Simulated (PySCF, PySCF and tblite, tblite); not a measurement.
# C7H5N2−: a path driven as rotation about a bond, and NMR exchange

Aim: the barrier and rate of rotation about a bond in C7H5N2− (`C#C/C=C\c1cnc[n-]1`), and what it does to NMR lines.

Programs: PySCF 2.14.0 with density-fitted response routines of our own, and tblite 0.8.0. All values are computed, except where a source is named. Atoms count from 0 throughout.

### 1 The molecule as given

14 atoms, charge -1, multiplicity 1; geometry from: force field or distance geometry start.

Bonds of the start (Å): C0–C1 1.20, C0–H9 1.06, C1–C2 1.41, C2–C3 1.35, C2–H10 1.08, C3–C4 1.56, C3–H11 1.09, C4–C5 1.38, C4–N8 1.35, C5–H12 1.08, C5–N6 1.35, C7–H13 1.08, C7–N8 1.36, N6–C7 1.34.

### 2 GFN2-xTB relaxation, start minimum

Job settings and geometry (Å):

```
{"job": {"xc": "GFN2-xTB", "basis": "xTB", "kind": "relax"}, "charge": -1, "multiplicity": 1}
C      2.896200     0.979800     0.484900
C      2.301800     0.046000     0.008900
C      1.652200    -1.085300    -0.535400
C      0.316600    -1.236500    -0.627800
C     -0.850200    -0.320400    -0.152300
C     -0.827800     0.917900     0.451800
N     -2.096600     1.328800     0.652900
C     -2.885800     0.354900     0.176800
N     -2.143600    -0.661000    -0.326800
H      3.373200     1.827800     0.910200
H      2.271600    -1.874000    -0.933000
H     -0.064000    -2.159600    -1.070400
H      0.025300     1.508900     0.756800
H     -3.969600     0.372100     0.181200
```

The run is started by

```console
$ OMP_NUM_THREADS=1 python ens_run.py task.json out
```

One launch serves the whole session.

Standard output:

```text
step      E/eV     max force
  0    -639.02642    3.387
  1    -639.31030    1.183
  2    -639.35667    1.948
  3    -639.40442    1.291
  4    -639.44593    0.585
  5    -639.46141    0.309
  6    -639.47033    0.249
  7    -639.47815    0.198
  8    -639.48291    0.193
  9    -639.48614    0.131
 10    -639.48783    0.116
 11    -639.48866    0.090
 12    -639.48915    0.079
 13    -639.48955    0.065
 14    -639.48989    0.068
 15    -639.49009    0.049
 16    -639.49020    0.032
 17    -639.49028    0.029
 18    -639.49034    0.030
 19    -639.49041    0.025
 20    -639.49048    0.021
 21    -639.49055    0.025
 22    -639.49062    0.022
 23    -639.49068    0.022
 24    -639.49071    0.016
 25    -639.49074    0.018
 26    -639.49077    0.020
 27    -639.49079    0.015
 28    -639.49081    0.011
 29    -639.49082    0.008
 30    -639.49082    0.008
 31    -639.49082    0.005
 32    -639.49083    0.004
 33    -639.49083    0.002
 34    -639.49083    0.003
 35    -639.49083    0.003
 36    -639.49083    0.003
```

Relaxing gained 0.464 eV and moved the atoms by 0.07 Å on average (rms).

### 3 Relaxed scan, rotation

Job settings and geometry (Å):

```
{"job": {"xc": "GFN2-xTB", "basis": "xTB", "coordinate": [["t", [5, 4, 3, 2], 0.25], ["t", [5, 4, 3, 11], 0.25], ["t", [8, 4, 3, 2], 0.25], ["t", [8, 4, 3, 11], 0.25]], "kind": "drive"}, "charge": -1, "multiplicity": 1}
C      2.893989     0.975780     0.482536
C      2.227966     0.075461     0.035478
C      1.571382    -1.030827    -0.514066
C      0.228389    -1.205962    -0.600530
C     -0.813843    -0.349957    -0.174815
C     -0.802029     0.905937     0.449567
N     -2.058598     1.320527     0.655098
C     -2.798859     0.310150     0.152446
N     -2.134797    -0.707605    -0.353203
H      3.407183     1.795886     0.889715
H      2.232199    -1.804864    -0.899175
H     -0.119451    -2.128150    -1.058802
H      0.045981     1.499605     0.745184
H     -3.880190     0.343547     0.168399
```

Standard output:

```text
point  coordinate     E/eV
  0    104.600     -639.46742
  1    119.100     -639.39879
  2    133.900     -639.29223
  3    148.900     -639.16642
  4    164.200     -639.05222
  5    179.800     -638.99389
  6    195.500     -639.02157
  7    210.900     -639.10991
  8    225.900     -639.21639
  9    240.700     -639.31095
 10    255.400     -639.37514
 11    270.000     -639.39774
```

The highest point is number 5, 10.9 kcal/mol above the first.

### 4 Nudged elastic band, leg 1

The job, as its differences from that of step 3:

```diff
@@ -1,2 +1,2 @@
-{"job": {"xc": "GFN2-xTB", "basis": "xTB", "coordinate": [["t", [5, 4, 3, 2], 0.25], ["t", [5, 4, 3, 11], 0.25], ["t", [8, 4, 3, 2], 0.25], ["t", [8, 4, 3, 11], 0.25]], "kind": "drive"}, "charge": -1, "multiplicity": 1}
+{"job": {"xc": "GFN2-xTB", "basis": "xTB", "kind": "neb"}, "charge": -1, "multiplicity": 1}
 C      2.893989     0.975780     0.482536
```

Standard output:

```text
image   E - E0 / eV
  0       0.0000
  1       0.0728
  2       0.2859
  3       0.4967
  4       0.3611
  5       0.1672
  6       0.0929
```

The highest point is number 3, 11.5 kcal/mol above the first.

### 5 Saddle search, leg 1

Job settings and geometry (Å):

```
{"job": {"xc": "GFN2-xTB", "basis": "xTB", "kind": "saddle"}, "charge": -1, "multiplicity": 1}
C      2.637374     0.509201     1.309445
C      2.127415    -0.166360     0.455308
C      1.612968    -0.986741    -0.566041
C      0.323276    -1.024152    -0.925915
C     -0.749970    -0.222286    -0.353554
C     -1.200231     1.023187    -0.756179
N     -2.257174     1.387734     0.009511
C     -2.400319     0.352981     0.834784
N     -1.541603    -0.653832     0.672764
H      3.038974     1.117621     2.064136
H      2.350373    -1.617728    -1.061264
H      0.047499    -1.703337    -1.734935
H     -0.822743     1.655000    -1.547649
H     -3.165841     0.328712     1.599590
```

Standard output:

```text
step      E/eV     max force
  0    -638.99408   0.0301
  1    -638.99296   0.0733
  2    -638.99377   0.0206
  3    -638.99310   0.0377
  4    -638.99314   0.0030
lowest wavenumbers (cm-1): -122.0 66.7 144.0 191.7 266.9 326.4
```

Point group C1; 1 imaginary mode, 122i cm⁻¹, carried by N8, C5, C3. Steps downhill from it reached both ends.

### 6 Shieldings, start: PBE0/pcSseg-1

Job settings and geometry (Å):

```
{"job": {"kind": "nmr", "xc": "PBE0", "basis": "pcSseg-1", "pop": false}, "charge": -1, "multiplicity": 1}
C      2.893989     0.975780     0.482536
C      2.227966     0.075461     0.035478
C      1.571382    -1.030827    -0.514066
C      0.228389    -1.205962    -0.600530
C     -0.813843    -0.349957    -0.174815
C     -0.802029     0.905937     0.449567
N     -2.058598     1.320527     0.655098
C     -2.798859     0.310150     0.152446
N     -2.134797    -0.707605    -0.353203
H      3.407183     1.795886     0.889715
H      2.232199    -1.804864    -0.899175
H     -0.119451    -2.128150    -1.058802
H      0.045981     1.499605     0.745184
H     -3.880190     0.343547     0.168399
```

Standard output:

```text
coarse grid: 12832 points
cycle   1  E = -378.5878423607  dE =  1.672e+00  |g| = 5.265e-01  |ddm| = 3.930e+00
cycle   2  E = -378.5772830039  dE =  1.056e-02  |g| = 6.254e-01  |ddm| = 1.820e+00
cycle   3  E = -378.6687310038  dE = -9.145e-02  |g| = 1.232e-01  |ddm| = 8.936e-01
cycle   4  E = -378.6717658136  dE = -3.035e-03  |g| = 4.348e-02  |ddm| = 1.376e-01
cycle   5  E = -378.6721355670  dE = -3.698e-04  |g| = 2.097e-02  |ddm| = 5.705e-02
cycle   6  E = -378.6722393928  dE = -1.038e-04  |g| = 6.320e-03  |ddm| = 2.380e-02
cycle   7  E = -378.6722486584  dE = -9.266e-06  |g| = 2.363e-03  |ddm| = 8.128e-03
final grid: 127304 points
cycle   8  E = -378.7247126721  dE = -3.110e-05  |g| = 7.788e-03  |ddm| = 5.509e-02
cycle   9  E = -378.7246953392  dE =  1.733e-05  |g| = 1.137e-02  |ddm| = 2.072e-02
cycle  10  E = -378.7247264356  dE = -3.110e-05  |g| = 3.025e-03  |ddm| = 1.171e-02
cycle  11  E = -378.7247286900  dE = -2.254e-06  |g| = 4.526e-04  |ddm| = 2.693e-03
cycle  12  E = -378.7247287355  dE = -4.546e-08  |g| = 1.628e-04  |ddm| = 5.274e-04
cycle  13  E = -378.7247287417  dE = -6.228e-09  |g| = 4.296e-05  |ddm| = 1.766e-04
cycle  14  E = -378.7247287420  dE = -3.216e-10  |g| = 1.954e-05  |ddm| = 5.168e-05
converged SCF energy = -378.7247287420

GIAO shielding tensors (ppm)
atom      isotropic    diamagn.    paramagn.     s11        s22        s33       span
  0 C      103.815     263.680    -159.866     45.547     79.266    186.630    141.083
  1 C       89.763     253.632    -163.868    -11.736     -9.882    290.908    302.644
  2 C      106.247     255.402    -149.155     31.331    131.717    155.693    124.362
  3 C       35.278     251.158    -215.880    -87.070     45.054    147.849    234.918
  4 C       43.678     253.460    -209.782    -11.768     20.410    122.391    134.160
  5 C       45.561     253.034    -207.473    -37.238     40.847    133.074    170.313
  6 N      -41.234     337.528    -378.762   -229.970   -115.092    221.359    451.330
  7 C       36.916     253.046    -216.129    -45.047     58.248     97.548    142.595
  8 N      -39.575     333.583    -373.159   -228.995    -92.612    202.881    431.876
  9 H       28.928      36.150      -7.223     25.444     25.985     35.355      9.911
 10 H       27.472      29.191      -1.718     22.789     29.299     30.327      7.538
 11 H       24.686      30.575      -5.889     22.015     22.607     29.437      7.422
 12 H       23.302      34.714     -11.412     19.853     21.957     28.095      8.242
 13 H       24.576      30.288      -5.712     21.315     25.842     26.571      5.256
```

Wall time 33 s (1 thread of Arm Neoverse N1, shared host); peak memory 0.81 GiB.

This run: HOMO -1.10 eV, LUMO 3.15 eV.

### 7 Shieldings, saddle of leg 1: PBE0/pcSseg-1

Job settings and geometry (Å):

```
{"job": {"kind": "nmr", "xc": "PBE0", "basis": "pcSseg-1", "pop": false}, "charge": -1, "multiplicity": 1}
C      2.583688     0.497639     1.332487
C      2.099751    -0.179443     0.464769
C      1.612142    -0.989807    -0.577442
C      0.326102    -1.027052    -0.949009
C     -0.742821    -0.231521    -0.361471
C     -1.212135     0.999207    -0.786806
N     -2.239603     1.386411     0.007053
C     -2.350761     0.375688     0.866591
N     -1.491239    -0.631184     0.708444
H      2.948735     1.104163     2.106802
H      2.361676    -1.599245    -1.079943
H      0.056421    -1.682667    -1.779310
H     -0.854444     1.612342    -1.601907
H     -3.097513     0.365469     1.649743
```

Standard output:

```text
coarse grid: 12832 points
cycle   1  E = -378.5536667323  dE =  1.688e+00  |g| = 5.558e-01  |ddm| = 3.873e+00
cycle   2  E = -378.5404427771  dE =  1.322e-02  |g| = 6.634e-01  |ddm| = 2.041e+00
cycle   3  E = -378.6447823243  dE = -1.043e-01  |g| = 1.017e-01  |ddm| = 1.025e+00
cycle   4  E = -378.6467036939  dE = -1.921e-03  |g| = 3.925e-02  |ddm| = 1.112e-01
cycle   5  E = -378.6469990372  dE = -2.953e-04  |g| = 1.489e-02  |ddm| = 4.633e-02
cycle   6  E = -378.6470430159  dE = -4.398e-05  |g| = 7.094e-03  |ddm| = 1.706e-02
cycle   7  E = -378.6470548824  dE = -1.187e-05  |g| = 1.837e-03  |ddm| = 6.444e-03
cycle   8  E = -378.6470556506  dE = -7.682e-07  |g| = 4.027e-04  |ddm| = 1.787e-03
final grid: 127304 points
cycle   9  E = -378.6998894845  dE = -3.478e-05  |g| = 6.461e-03  |ddm| = 5.178e-02
cycle  10  E = -378.6998887143  dE =  7.702e-07  |g| = 6.960e-03  |ddm| = 1.773e-02
cycle  11  E = -378.6998999186  dE = -1.120e-05  |g| = 1.267e-03  |ddm| = 8.670e-03
cycle  12  E = -378.6999002600  dE = -3.414e-07  |g| = 3.532e-04  |ddm| = 1.178e-03
cycle  13  E = -378.6999002827  dE = -2.267e-08  |g| = 1.836e-04  |ddm| = 3.747e-04
cycle  14  E = -378.6999002905  dE = -7.884e-09  |g| = 3.604e-05  |ddm| = 1.696e-04
cycle  15  E = -378.6999002908  dE = -2.476e-10  |g| = 1.730e-05  |ddm| = 5.071e-05
converged SCF energy = -378.6999002908

GIAO shielding tensors (ppm)
atom      isotropic    diamagn.    paramagn.     s11        s22        s33       span
  0 C      103.175     264.929    -161.754     44.011     63.972    201.542    157.531
  1 C       96.617     252.612    -155.995     -4.741     -3.142    297.734    302.475
  2 C       76.101     254.737    -178.636    -24.900    101.451    151.752    176.652
  3 C       14.489     251.580    -237.091   -122.878     15.078    151.267    274.144
  4 C       51.267     253.565    -202.298    -28.730     66.286    116.245    144.975
  5 C       62.810     253.329    -190.519    -15.438     78.697    125.170    140.609
  6 N      -23.643     339.398    -363.041   -194.858    -99.348    223.277    418.136
  7 C       40.587     253.157    -212.570    -40.440     65.030     97.170    137.611
  8 N      -27.786     329.869    -357.655   -207.528    -83.468    207.638    415.166
  9 H       29.664      36.767      -7.103     25.552     26.385     37.056     11.504
 10 H       26.320      28.749      -2.430     23.785     26.720     28.453      4.668
 11 H       23.364      29.907      -6.543     20.661     23.023     26.409      5.749
 12 H       25.209      33.778      -8.569     23.293     24.685     27.648      4.355
 13 H       24.677      31.209      -6.533     21.385     25.618     27.028      5.642
```

It took 33 s on 1 thread of Arm Neoverse N1, shared host; peak memory 0.81 GiB.

This run: HOMO -0.87 eV, LUMO 2.93 eV.

### 8 Shieldings, end: PBE0/pcSseg-1

Job settings and geometry (Å):

```
{"job": {"kind": "nmr", "xc": "PBE0", "basis": "pcSseg-1", "pop": false}, "charge": -1, "multiplicity": 1}
C      2.557365    -0.257208     1.825134
C      2.109235    -0.437900     0.721443
C      1.731886    -0.704059    -0.599750
C      0.503114    -0.477243    -1.123400
C     -0.644981     0.058690    -0.489855
C     -1.896925     0.271287    -1.087316
N     -2.746604     0.790853    -0.191176
C     -1.986912     0.878031     0.921216
N     -0.740225     0.465299     0.818824
H      2.857523    -0.062533     2.811527
H      2.513339    -1.126059    -1.229674
H      0.355386    -0.734404    -2.172010
H     -2.198603     0.070245    -2.105696
H     -2.389891     1.268456     1.845853
```

Standard output:

```text
coarse grid: 12832 points
cycle   1  E = -378.5771925212  dE =  1.684e+00  |g| = 5.515e-01  |ddm| = 3.923e+00
cycle   2  E = -378.5588382259  dE =  1.835e-02  |g| = 6.744e-01  |ddm| = 1.946e+00
cycle   3  E = -378.6636650248  dE = -1.048e-01  |g| = 1.383e-01  |ddm| = 9.906e-01
cycle   4  E = -378.6671813641  dE = -3.516e-03  |g| = 5.673e-02  |ddm| = 1.553e-01
cycle   5  E = -378.6677374746  dE = -5.561e-04  |g| = 2.893e-02  |ddm| = 7.179e-02
cycle   6  E = -378.6679425276  dE = -2.051e-04  |g| = 5.875e-03  |ddm| = 3.081e-02
cycle   7  E = -378.6679496291  dE = -7.102e-06  |g| = 2.661e-03  |ddm| = 7.880e-03
final grid: 127304 points
cycle   8  E = -378.7201288650  dE = -3.008e-05  |g| = 8.188e-03  |ddm| = 5.938e-02
cycle   9  E = -378.7201060074  dE =  2.286e-05  |g| = 1.251e-02  |ddm| = 2.164e-02
cycle  10  E = -378.7201446328  dE = -3.863e-05  |g| = 2.799e-03  |ddm| = 1.286e-02
cycle  11  E = -378.7201465456  dE = -1.913e-06  |g| = 5.425e-04  |ddm| = 2.498e-03
cycle  12  E = -378.7201466103  dE = -6.471e-08  |g| = 2.018e-04  |ddm| = 6.666e-04
cycle  13  E = -378.7201466196  dE = -9.319e-09  |g| = 8.133e-05  |ddm| = 2.640e-04
cycle  14  E = -378.7201466211  dE = -1.432e-09  |g| = 1.417e-05  |ddm| = 8.422e-05
cycle  15  E = -378.7201466211  dE = -3.467e-11  |g| = 7.208e-06  |ddm| = 1.866e-05
converged SCF energy = -378.7201466211

GIAO shielding tensors (ppm)
atom      isotropic    diamagn.    paramagn.     s11        s22        s33       span
  0 C      104.728     266.913    -162.185     47.595     74.887    191.703    144.107
  1 C       91.586     249.986    -158.400    -10.723     -8.592    294.072    304.795
  2 C      102.659     252.573    -149.913     28.942    123.259    155.777    126.835
  3 C       41.265     251.194    -209.929    -79.354     51.178    151.971    231.325
  4 C       43.755     249.079    -205.324     -7.728     14.947    124.044    131.772
  5 C       44.354     254.375    -210.021    -41.289     56.198    118.152    159.442
  6 N      -35.314     341.123    -376.438   -221.902   -110.427    226.387    448.289
  7 C       35.219     253.542    -218.323    -44.305     57.901     92.061    136.365
  8 N      -30.581     327.417    -357.998   -237.888    -90.654    236.798    474.686
  9 H       29.164      37.102      -7.938     25.348     26.286     35.858     10.511
 10 H       27.515      28.558      -1.044     22.916     29.484     30.145      7.229
 11 H       25.247      31.763      -6.517     22.997     23.424     29.318      6.321
 12 H       24.706      33.094      -8.388     23.520     23.563     27.035      3.515
 13 H       24.411      31.918      -7.507     20.854     25.862     26.516      5.663
```

Wall time 34 s (1 thread of Arm Neoverse N1, shared host); peak memory 0.81 GiB.

In short: HOMO -1.04 eV, LUMO 3.31 eV.

### 9 Kinetics and line shapes

Job settings and geometry (Å):

```
{"job": {"smiles": "C#C/C=C\\c1cnc[n-]1", "charge": -1, "mult": 1, "motion": "rotation", "what": "aryl carbonyl or vinyl", "atoms": [4, 3], "drives": [{"terms": [["t", [5, 4, 3, 2], 0.25], ["t", [5, 4, 3, 11], 0.25], ["t", [8, 4, 3, 2], 0.25], ["t", [8, 4, 3, 11], 0.25]], "by": 180, "n": 12}], "study": "path", "level": {"kind": "nmr", "xc": "PBE0", "basis": "pcSseg-1"}, "fields": [60, 90, 400], "first": 1, "seed": 546, "kind": "path"}, "charge": -1, "multiplicity": 1}
C      2.893989     0.975780     0.482536
C      2.227966     0.075461     0.035478
C      1.571382    -1.030827    -0.514066
C      0.228389    -1.205962    -0.600530
C     -0.813843    -0.349957    -0.174815
C     -0.802029     0.905937     0.449567
N     -2.058598     1.320527     0.655098
C     -2.798859     0.310150     0.152446
N     -2.134797    -0.707605    -0.353203
H      3.407183     1.795886     0.889715
H      2.232199    -1.804864    -0.899175
H     -0.119451    -2.128150    -1.058802
H      0.045981     1.499605     0.745184
H     -3.880190     0.343547     0.168399
```

Standard output:

```text
stationary points (kcal/mol above the start)
  n  kind          group   xTB      DFT    lowest mode
  0  minimum      Cs       0.00     0.00      62.8
  1  saddle       C1      11.48    15.70    -122.0
  2  minimum      Cs       2.14     3.01      61.3

GFN2-xTB energies: T/K, barrier G, reaction G (kcal/mol), k forward, k back (1/s)
 150.00    11.07     1.98   0.000459      0.354
 200.00    11.15     1.98       5.47        791
 250.00    11.24     1.98   1.55e+03   8.27e+04
 298.15    11.34     1.98   6.01e+04   1.69e+06
 350.00    11.47     1.98   1.01e+06   1.74e+07
 400.00    11.60     1.99    7.7e+06   9.37e+07
 500.00    11.88     2.00   1.34e+08      1e+09

PBE0/pcSseg-1 + D3(BJ) energies: T/K, barrier G, reaction G (kcal/mol), k forward, k back (1/s)
 150.00    15.29     2.85   3.26e-10   4.59e-06
 200.00    15.37     2.84   0.000134      0.171
 250.00    15.46     2.84      0.317       96.6
 298.15    15.56     2.84       48.5   5.87e+03
 350.00    15.69     2.85   2.34e+03    1.4e+05
 400.00    15.82     2.85   3.81e+04   1.38e+06
 500.00    16.10     2.87   1.91e+06   3.43e+07
```

Barriers by level (kcal/mol; entropies in cal/(mol K)). Zero-point and thermal terms come from xTB in every row. ΔG‡ leaves symmetry out; the rate counts equivalent paths (a factor of 2); effective ΔG‡, where given, is the barrier that would give that rate by Eyring's equation alone:

| level | ΔE‡ | with zero-point | ΔH‡ | ΔS‡ | ΔG‡ (298 K) | ΔE of reaction | k at 298 K (1/s) | effective ΔG‡ |
| --- | --- | --- | --- | --- | --- | --- | --- | --- |
| GFN2-xTB | 11.48 | 10.97 | 10.57 | -2.6 | 11.34 | 2.14 | 6e+04 | 10.93 |
| PBE0/pcSseg-1 + D3(BJ) | 15.70 | 15.19 | 14.79 | -2.6 | 15.56 | 3.01 | 48 | 15.15 |

Sites that the driver pairs across this motion, and where their lines would merge (no couplings; faster rotations or exchange between molecules can average them sooner):

| nucleus | sites: shielding (ppm) | proton frequency (MHz) | spread (Hz) | coalescence (K) | lines at 298 K |
| --- | --- | --- | --- | --- | --- |
| 13C | C3: 35.3; C3 (end): 41.3 | 400 | 602 | not given | – |
| 1H | H12: 23.30; H12 (end): 24.71 | 400 | 562 | not given | – |
| 15N | N8: -39.6; N8 (end): -30.6 | 400 | 365 | not given | – |
| 13C | C2: 106.2; C2 (end): 102.7 | 400 | 361 | not given | – |
| 15N | N6: -41.2; N6 (end): -35.3 | 400 | 240 | not given | – |
| 1H | H11: 24.69; H11 (end): 25.25 | 400 | 224 | not given | – |
| 13C | C1: 89.8; C1 (end): 91.6 | 400 | 183 | not given | – |
| 13C | C7: 36.9; C7 (end): 35.2 | 400 | 171 | not given | – |

A dash: the driver gave no coalescence for this row (it judged the minor form too scarce).

Rows that set an atom against itself at the end compare its shielding in the two forms.

(Continued in part 2 of 2.)
